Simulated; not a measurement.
# Ga5BiIr (element-swapped structure): how the settings move a single-point run

Aim: see which settings change the result for Ga5BiIr (element-swapped structure), by how much, and at what cost.

Method: reference: DFT PBE, plane waves, PAW, scalar-relativistic, no spin polarisation.

## 1. The starting structure

The structure is tetragonal, space group P4/mmm (No. 123). The conventional cell has a = 4.432 Å, b = 4.432 Å, c = 6.925 Å, α = 90.00°, β = 90.00°, γ = 90.00°. Bi (site symmetry 4/mmm) is surrounded by 12 Ga at 3.10 to 3.13 Å and 2 Ir at 3.46 Å. Ga (site symmetry 2mm) is surrounded by 2 Ir at 2.57 Å and 1 Ga at 2.59 Å. Ga (site symmetry 4/mmm) has 8 Ga at 3.10 Å and 4 Bi at 3.13 Å as nearest neighbours. Ir (site symmetry 4/mmm) has 8 Ga at 2.57 Å as nearest neighbours.

Structure file:

```
Bi Ga Ir
1.0
     4.43246    0.00000    0.00000
     0.00000    4.43246    0.00000
     0.00000    0.00000    6.92540
Bi Ga Ir
1 5 1
Direct
  0.00000 0.00000 0.00000
  0.00000 0.50000 0.31300
  0.50000 0.00000 0.31300
  0.00000 0.50000 0.68700
  0.50000 0.00000 0.68700
  0.50000 0.50000 0.00000
  0.00000 0.00000 0.50000
```

## 2. Reference

input.yaml

```yaml
crystal:
  lattice:
    - [4.432459, 0.0, 0.0]
    - [0.0, 4.432459, 0.0]
    - [0.0, 0.0, 6.925397]
  atoms:
    - { symbol: Bi, position: [0.0, 0.0, 0.0] }
    - { symbol: Ga, position: [0.0, 0.5, 0.313] }
    - { symbol: Ga, position: [0.5, 0.0, 0.313] }
    - { symbol: Ga, position: [0.0, 0.5, 0.687] }
    - { symbol: Ga, position: [0.5, 0.0, 0.687] }
    - { symbol: Ga, position: [0.5, 0.5, 0.0] }
    - { symbol: Ir, position: [0.0, 0.0, 0.5] }
  symmetry: { tolerance: 0.0003 }
kpoints:
  mp_grid: { grid: [4, 4, 3], shift: [0, 0, 0] }
magnetization:
  spin_polarized: false
scf:
  occupations: { method: fermi_dirac }
hamiltonian:
  pseudopotentials: { kind: paw }
  xc: pbe
basis:
  ecutwfc: 420
output:
  forces: true
  stress: true
  eigenvalues: true
```

The run is started by

```sh
> dft run input.yaml --threads 1 --pin off --max-ram 2560MiB --backend cpu --events-out ev --progress --plain --runs-dir out
```

Log, shortened:

```text
Warning: RAYON_NUM_THREADS=1 ignored (pool sized by the plan → 1); use --threads N
[...]
Pseudopotentials: kind: paw
Pseudopotential: Bi, paw, valence charge 15, recommended cutoff 420 eV (normal), Bi.paw
Pseudopotential: Ga, paw, valence charge 13, recommended cutoff 420 eV (normal), Ga.paw
Pseudopotential: Ir, paw, valence charge 17, recommended cutoff 420 eV (normal), Ir.paw
Functional definition: PBE
[...]
Crystal: 7 atoms, lattice volume = 136.061 Å³
Basis set: ecut = 420 eV, 2695 PW (Γ), exchange–correlation on 60×60×96 points (8 copies of the dense FFT grid, shifted against one another)
Bands: 59, of which v1, the nominal top of the filled ones, is band 49 counted from 1 (48 counted from 0)
Symmetry: 16 space group operations
Space group: P4/mmm (ITA 123), of the structure as read, at distance tolerance 1.5e-3 Å
k-points: 12 of 48
[...]
SCF iter   1: F=—  HF=-43247.070848 eV  |F-HF|=—  |Δ(HF+E_count)|=         —  Δρ=4.36e-3  dr2=4.55e-2  ethr=1.77e-3  ⟨swp⟩=6.8  Hψ=2497  notcnv=0  defer=3
[...]
SCF iter   8: F=-43247.065372 eV  HF=-43247.065372 eV  |F-HF|=8.66e-10  |Δ(HF+E_count)|=   5.41e-8  Δρ=1.53e-6  dr2=2.31e-9  ethr=1.03e-10  ⟨swp⟩=8.7  Hψ=2726  notcnv=0
[...]
SCF converged after 8 iterations
Free energy (F): -43247.065372 eV
[...]
E sigma→0 (E₀):  -43247.005192 eV
Entropy (-TS):   -0.120359 eV (-17.194 meV/atom)
Fermi energy:    12.257215 eV
[...]
--- Forces (eV/Å), atoms counted from 1 ---
  atom   1  Bi    -0.00000000    -0.00000000     0.00000000
  atom   2  Ga    -0.00000000     0.00000000    -0.54088870
  atom   3  Ga    -0.00000000     0.00000000    -0.54088870
  atom   4  Ga     0.00000000     0.00000000     0.54088870
  atom   5  Ga     0.00000000     0.00000000     0.54088870
  atom   6  Ga    -0.00000000    -0.00000000     0.00000000
  atom   7  Ir     0.00000000    -0.00000000     0.00000000
[...]
--- Stress (GPa, compression-positive) ---
        3.287893       0.000000      -0.000000
        0.000000       3.287893       0.000000
       -0.000000       0.000000       6.448634
  P = ⅓ Tr σ = 4.3415 GPa (43.415 kbar)
--- Band table (eV; the first three rows and the last of 12) ---
[...]
```

It took 5.3 s on 1 thread of Intel Xeon Platinum 8375C at 2.90GHz (Ice Lake), shared host; peak memory 0.49 GiB.

## 3. Changing settings: hubbard.sites [{species: Ir, l: d, u_eff: 3.0}], hubbard.double_counting amf

Edit input.yaml of step 2 so:

```diff
@@ -23,2 +23,3 @@
   xc: pbe
+  hubbard: { sites: [{ species: Ir, l: d, u_eff: 3.0 }], double_counting: amf }
 basis:
```

The run is started by

```sh
> dft run input.yaml --threads 1 --pin off --max-ram 2560MiB --backend cpu --events-out ev --progress --plain --runs-dir out
```

Log, shortened:

```text
Warning: RAYON_NUM_THREADS=1 ignored (pool sized by the plan → 1); use --threads N
Bi: projections on atomic orbitals take those of the free atom [Xe 4f14] 5d10 6s2 6p3, of charge +0.00 (hamiltonian.pseudopotentials.projection_atoms); the dataset's partial waves leave at most 4.7e-5 of an orbital's norm unspanned inside its sphere
Ga: projections on atomic orbitals take those of the free atom [Ar] 3d10 4s2 4p1, of charge +0.00 (hamiltonian.pseudopotentials.projection_atoms); the dataset's partial waves leave at most 1.1e-6 of an orbital's norm unspanned inside its sphere
Ir: projections on atomic orbitals take those of the free atom [Kr 4d10 4f14] 5s2 5p6 5d7 6s2, of charge +0.00 (hamiltonian.pseudopotentials.projection_atoms); the dataset's partial waves leave at most 8.4e-5 of an orbital's norm unspanned inside its sphere
[...]
Pseudopotentials: kind: paw
[...]
SCF converged after 12 iterations
Free energy (F): -43247.093149 eV
[...]
E sigma→0 (E₀):  -43247.032413 eV
Entropy (-TS):   -0.121471 eV (-17.353 meV/atom)
Fermi energy:    12.263664 eV
[...]
DFT+U double counting: amf (around mean field; hamiltonian.hubbard.double_counting)
--- Forces (eV/Å), atoms counted from 1 ---
  atom   1  Bi     0.00000000     0.00000000     0.00000000
  atom   2  Ga    -0.00000000     0.00000000    -0.54039237
  atom   3  Ga    -0.00000000     0.00000000    -0.54039237
  atom   4  Ga     0.00000000     0.00000000     0.54039237
  atom   5  Ga     0.00000000     0.00000000     0.54039237
  atom   6  Ga     0.00000000    -0.00000000    -0.00000000
  atom   7  Ir     0.00000000     0.00000000     0.00000000
[...]
--- Stress (GPa, compression-positive) ---
        3.229700       0.000000      -0.000000
        0.000000       3.229700       0.000000
       -0.000000       0.000000       6.546015
  P = ⅓ Tr σ = 4.3351 GPa (43.351 kbar)
--- Band table (eV; the first three rows and the last of 12) ---
[...]
Occupation matrices written to <dir>
```

It took 10 s on 1 thread of Intel Xeon Platinum 8375C at 2.90GHz (Ice Lake), shared host; peak memory 0.56 GiB.

Changing the Hubbard U moves the energy by -4.0 meV/atom. The U term adds an energy of its own, so the shift says nothing about which run is better. Cost: 12 SCF cycles against 8, 10 s against 5.3 s.

## 4. Variant: ecutwfc 800 eV, accuracy medium

Edit input.yaml of step 2 so:

```diff
@@ -24,3 +24,3 @@
 basis:
-  ecutwfc: 420
+  ecutwfc: "800 eV"
 output:
@@ -29 +29,2 @@
   eigenvalues: true
+accuracy: medium
```

The run is started by

```sh
> dft run input.yaml --threads 1 --pin off --max-ram 2560MiB --backend cpu --events-out ev --progress --plain --runs-dir out
```

Log, shortened:

```text
Warning: RAYON_NUM_THREADS=1 ignored (pool sized by the plan → 1); use --threads N
[...]
Pseudopotentials: kind: paw
Pseudopotential: Bi, paw, valence charge 15, recommended cutoff 420 eV (normal), Bi.paw
Pseudopotential: Ga, paw, valence charge 13, recommended cutoff 420 eV (normal), Ga.paw
Pseudopotential: Ir, paw, valence charge 17, recommended cutoff 420 eV (normal), Ir.paw
Functional definition: PBE
[...]
Crystal: 7 atoms, lattice volume = 136.061 Å³
Basis set: ecut = 800 eV, 6947 PW (Γ), exchange–correlation on 90×90×128 points (8 copies of the dense FFT grid, shifted against one another)
Bands: 59, of which v1, the nominal top of the filled ones, is band 49 counted from 1 (48 counted from 0)
Symmetry: 16 space group operations
Space group: P4/mmm (ITA 123), of the structure as read, at distance tolerance 1.5e-3 Å
k-points: 12 of 48
[...]
SCF iter   8: F=-43247.078151 eV  HF=-43247.078151 eV  |F-HF|=2.15e-8  |Δ(HF+E_count)|=   4.46e-8  Δρ=2.98e-6  dr2=1.05e-8  ethr=1.03e-10  ⟨swp⟩=10.9  Hψ=3874  notcnv=0
[...]
SCF converged after 8 iterations
Free energy (F): -43247.078151 eV
[...]
E sigma→0 (E₀):  -43247.017967 eV
Entropy (-TS):   -0.120369 eV (-17.196 meV/atom)
Fermi energy:    12.256609 eV
[...]
--- Forces (eV/Å), atoms counted from 1 ---
  atom   1  Bi    -0.00000000    -0.00000000    -0.00000000
  atom   2  Ga    -0.00000000     0.00000000    -0.54027518
  atom   3  Ga    -0.00000000     0.00000000    -0.54027518
  atom   4  Ga     0.00000000     0.00000000     0.54027518
  atom   5  Ga     0.00000000     0.00000000     0.54027518
  atom   6  Ga     0.00000000    -0.00000000     0.00000000
  atom   7  Ir     0.00000000    -0.00000000     0.00000000
[...]
--- Stress (GPa, compression-positive) ---
        3.279249       0.000000      -0.000000
        0.000000       3.279249       0.000000
       -0.000000       0.000000       6.442603
  P = ⅓ Tr σ = 4.3337 GPa (43.337 kbar)
--- Band table (eV; the first three rows and the last of 12) ---
[...]
```

Wall time 14 s (1 thread of Intel Xeon Platinum 8375C at 2.90GHz (Ice Lake), shared host); peak memory 0.71 GiB.

Changing the cutoff and accuracy level moves the energy by -1.8 meV/atom. Cost: 14 s against 5.3 s.

## 5. Changing settings: eigensolver.kind davidson, n_extra_bands 2, xc revpbe

Edit input.yaml of step 2 so:

```diff
@@ -20,5 +20,7 @@
   occupations: { method: fermi_dirac }
+  eigensolver: { kind: davidson }
+  n_extra_bands: 2
 hamiltonian:
   pseudopotentials: { kind: paw }
-  xc: pbe
+  xc: revpbe
 basis:
@@ -29 +31,5 @@
   eigenvalues: true
+  write_density: true
+  write_potential: true
+  elf: true
+  volumetric_format: npy
```

The run is started by

```sh
> dft run input.yaml --threads 1 --pin off --max-ram 2560MiB --backend cpu --events-out ev --progress --plain --runs-dir out
```

Log, shortened:

```text
Warning: RAYON_NUM_THREADS=1 ignored (pool sized by the plan → 1); use --threads N
scf.n_extra_bands = 2 over 49 filled bands (N_el = 97.0): the run solves 51 bands
[...]
Pseudopotentials: kind: paw
Pseudopotential: Bi, paw, valence charge 15, recommended cutoff 420 eV (normal), Bi.paw
Pseudopotential: Ga, paw, valence charge 13, recommended cutoff 420 eV (normal), Ga.paw
Pseudopotential: Ir, paw, valence charge 17, recommended cutoff 420 eV (normal), Ir.paw
Functional definition: revPBE
[...]
Crystal: 7 atoms, lattice volume = 136.061 Å³
Basis set: ecut = 420 eV, 2695 PW (Γ), exchange–correlation on 60×60×96 points (8 copies of the dense FFT grid, shifted against one another)
Bands: 51, of which v1, the nominal top of the filled ones, is band 49 counted from 1 (48 counted from 0)
Symmetry: 16 space group operations
Space group: P4/mmm (ITA 123), of the structure as read, at distance tolerance 1.5e-3 Å
[...]
SCF iter   8: F=-43287.558467 eV  HF=-43287.558467 eV  |F-HF|=1.11e-8  |Δ(HF+E_count)|=   7.27e-8  Δρ=2.94e-6  dr2=1.14e-8  ethr=2.14e-10  ⟨swp⟩=4.8  Hψ=1723  notcnv=0
[...]
SCF converged after 8 iterations
Free energy (F): -43287.558467 eV
[...]
E sigma→0 (E₀):  -43287.498171 eV
Entropy (-TS):   -0.120593 eV (-17.228 meV/atom)
Fermi energy:    12.357712 eV
[...]
--- Forces (eV/Å), atoms counted from 1 ---
  atom   1  Bi     0.00000000    -0.00000000     0.00000000
  atom   2  Ga    -0.00000000     0.00000000    -0.59299975
  atom   3  Ga    -0.00000000     0.00000000    -0.59299975
  atom   4  Ga     0.00000000     0.00000000     0.59299975
  atom   5  Ga     0.00000000     0.00000000     0.59299975
  atom   6  Ga     0.00000000    -0.00000000     0.00000000
  atom   7  Ir    -0.00000000    -0.00000000     0.00000000
[...]
--- Stress (GPa, compression-positive) ---
        4.801842       0.000000      -0.000000
        0.000000       4.801842       0.000000
       -0.000000       0.000000       8.048579
  P = ⅓ Tr σ = 5.8841 GPa (58.841 kbar)
--- Band table (eV; the first three rows and the last of 12) ---
[...]
```

Run time: 8.9 s. Hardware: 1 thread of Intel Xeon Platinum 8375C at 2.90GHz (Ice Lake), shared host; peak memory 0.49 GiB.

After a change of functional the difference of the totals has no physical meaning; the pressure goes from 4.3 to 5.9 GPa and the largest force goes from 0.54 to 0.59 eV/Å. At this fixed cell a higher pressure means that this functional prefers a larger volume than the reference.

## 6. Changing settings: occupations.method cold, occupations.width 0.2

Edit input.yaml of step 2 so:

```diff
@@ -19,3 +19,3 @@
 scf:
-  occupations: { method: fermi_dirac }
+  occupations: { method: cold, width: 0.2 }
 hamiltonian:
```

The run is started by

```sh
> dft run input.yaml --threads 1 --pin off --max-ram 2560MiB --backend cpu --events-out ev --progress --plain --runs-dir out
```

Log, shortened:

```text
Warning: RAYON_NUM_THREADS=1 ignored (pool sized by the plan → 1); use --threads N
[...]
Pseudopotentials: kind: paw
Pseudopotential: Bi, paw, valence charge 15, recommended cutoff 420 eV (normal), Bi.paw
Pseudopotential: Ga, paw, valence charge 13, recommended cutoff 420 eV (normal), Ga.paw
Pseudopotential: Ir, paw, valence charge 17, recommended cutoff 420 eV (normal), Ir.paw
Functional definition: PBE
[...]
Crystal: 7 atoms, lattice volume = 136.061 Å³
Basis set: ecut = 420 eV, 2695 PW (Γ), exchange–correlation on 60×60×96 points (8 copies of the dense FFT grid, shifted against one another)
Bands: 59, of which v1, the nominal top of the filled ones, is band 49 counted from 1 (48 counted from 0)
Symmetry: 16 space group operations
Space group: P4/mmm (ITA 123), of the structure as read, at distance tolerance 1.5e-3 Å
k-points: 12 of 48
[...]
Free energy (F): -43247.008313 eV
[...]
E sigma→0 (E₀):  -43246.998714 eV
Entropy (-TS):   -0.028798 eV (-4.114 meV/atom)
Fermi energy:    12.285760 eV
[...]
--- Forces (eV/Å), atoms counted from 1 ---
  atom   1  Bi     0.00000000    -0.00000000    -0.00000000
  atom   2  Ga    -0.00000000     0.00000000    -0.53502445
  atom   3  Ga    -0.00000000     0.00000000    -0.53502445
  atom   4  Ga     0.00000000     0.00000000     0.53502445
  atom   5  Ga     0.00000000     0.00000000     0.53502445
  atom   6  Ga     0.00000000    -0.00000000     0.00000000
  atom   7  Ir     0.00000000    -0.00000000     0.00000000
[...]
--- Stress (GPa, compression-positive) ---
        3.220491       0.000000      -0.000000
        0.000000       3.220491       0.000000
       -0.000000       0.000000       6.492975
  P = ⅓ Tr σ = 4.3113 GPa (43.113 kbar)
--- Band table (eV; the first three rows and the last of 12) ---
[...]
```

It took 5.2 s on 1 thread of Intel Xeon Platinum 8375C at 2.90GHz (Ice Lake), shared host; peak memory 0.48 GiB.

Changing the smearing moves the energy by +0.9 meV/atom (σ→0 values).

## 7. All runs together

```tsv
run	ending	energy change	pressure (GPa)	gap (eV)	force (eV/Å)	cycles	time
reference	converged	0	4.3	0.00	0.54	8	5.3 s
1: hubbard.sites [{species: Ir, l: d, u_eff: 3.0}], hubbard.double_counting amf	converged	-4.0 meV/atom (U changed: no physical gain or loss)	4.3	0.00	0.54	12	10 s
2: ecutwfc 800 eV, accuracy medium	converged	-1.8 meV/atom	4.3	0.00	0.54	8	14 s
3: eigensolver.kind davidson, n_extra_bands 2, xc revpbe	converged	not comparable	5.9	0.00	0.59	8	8.9 s
4: occupations.method cold, occupations.width 0.2	converged	+0.9 meV/atom (σ→0)	4.3	0.00	0.54	8	5.2 s
```

Times don't compare one to one where runs were asked for different outputs or read a saved state (see the inputs); cycles may leave out searches for a lower state.

Residual by cycle in the longest SCF loop of each run; runs are numbered as in the table. The quantity is the density residual dr2, in eV.

```tsv
cycle	reference	run 1	run 2	run 3	run 4
1	0.0455	2.19	0.0462	0.0767	0.0504
2	0.00262	1.03	0.00232	0.00615	0.00279
3	0.00111	0.037	9.8e-4	0.00209	0.00132
4	1.7e-4	0.0141	2.0e-4	4.3e-4	5.8e-5
5	9.1e-6	0.00316	8.8e-6	2.1e-5	1.0e-5
6	1.3e-6	7.7e-4	1.3e-6	1.5e-6	1.9e-6
7	1.2e-7	2.2e-4	1.1e-7	2.1e-7	2.7e-7
8	2.3e-9	2.8e-5	1.0e-8	1.1e-8	7.2e-9
9	-	2.6e-6	-	-	-
10	-	1.2e-6	-	-	-
11	-	1.4e-7	-	-	-
12	-	1.7e-8	-	-	-
```

**Reading.** A changed U is a change of model: its shifts are not errors of convergence.

Caveats on the reference run: it is run without spin, though an odd electron count or open d shells could carry moments; its mesh is coarse for a cell with so small a gap or none; the structure is made up and not relaxed.
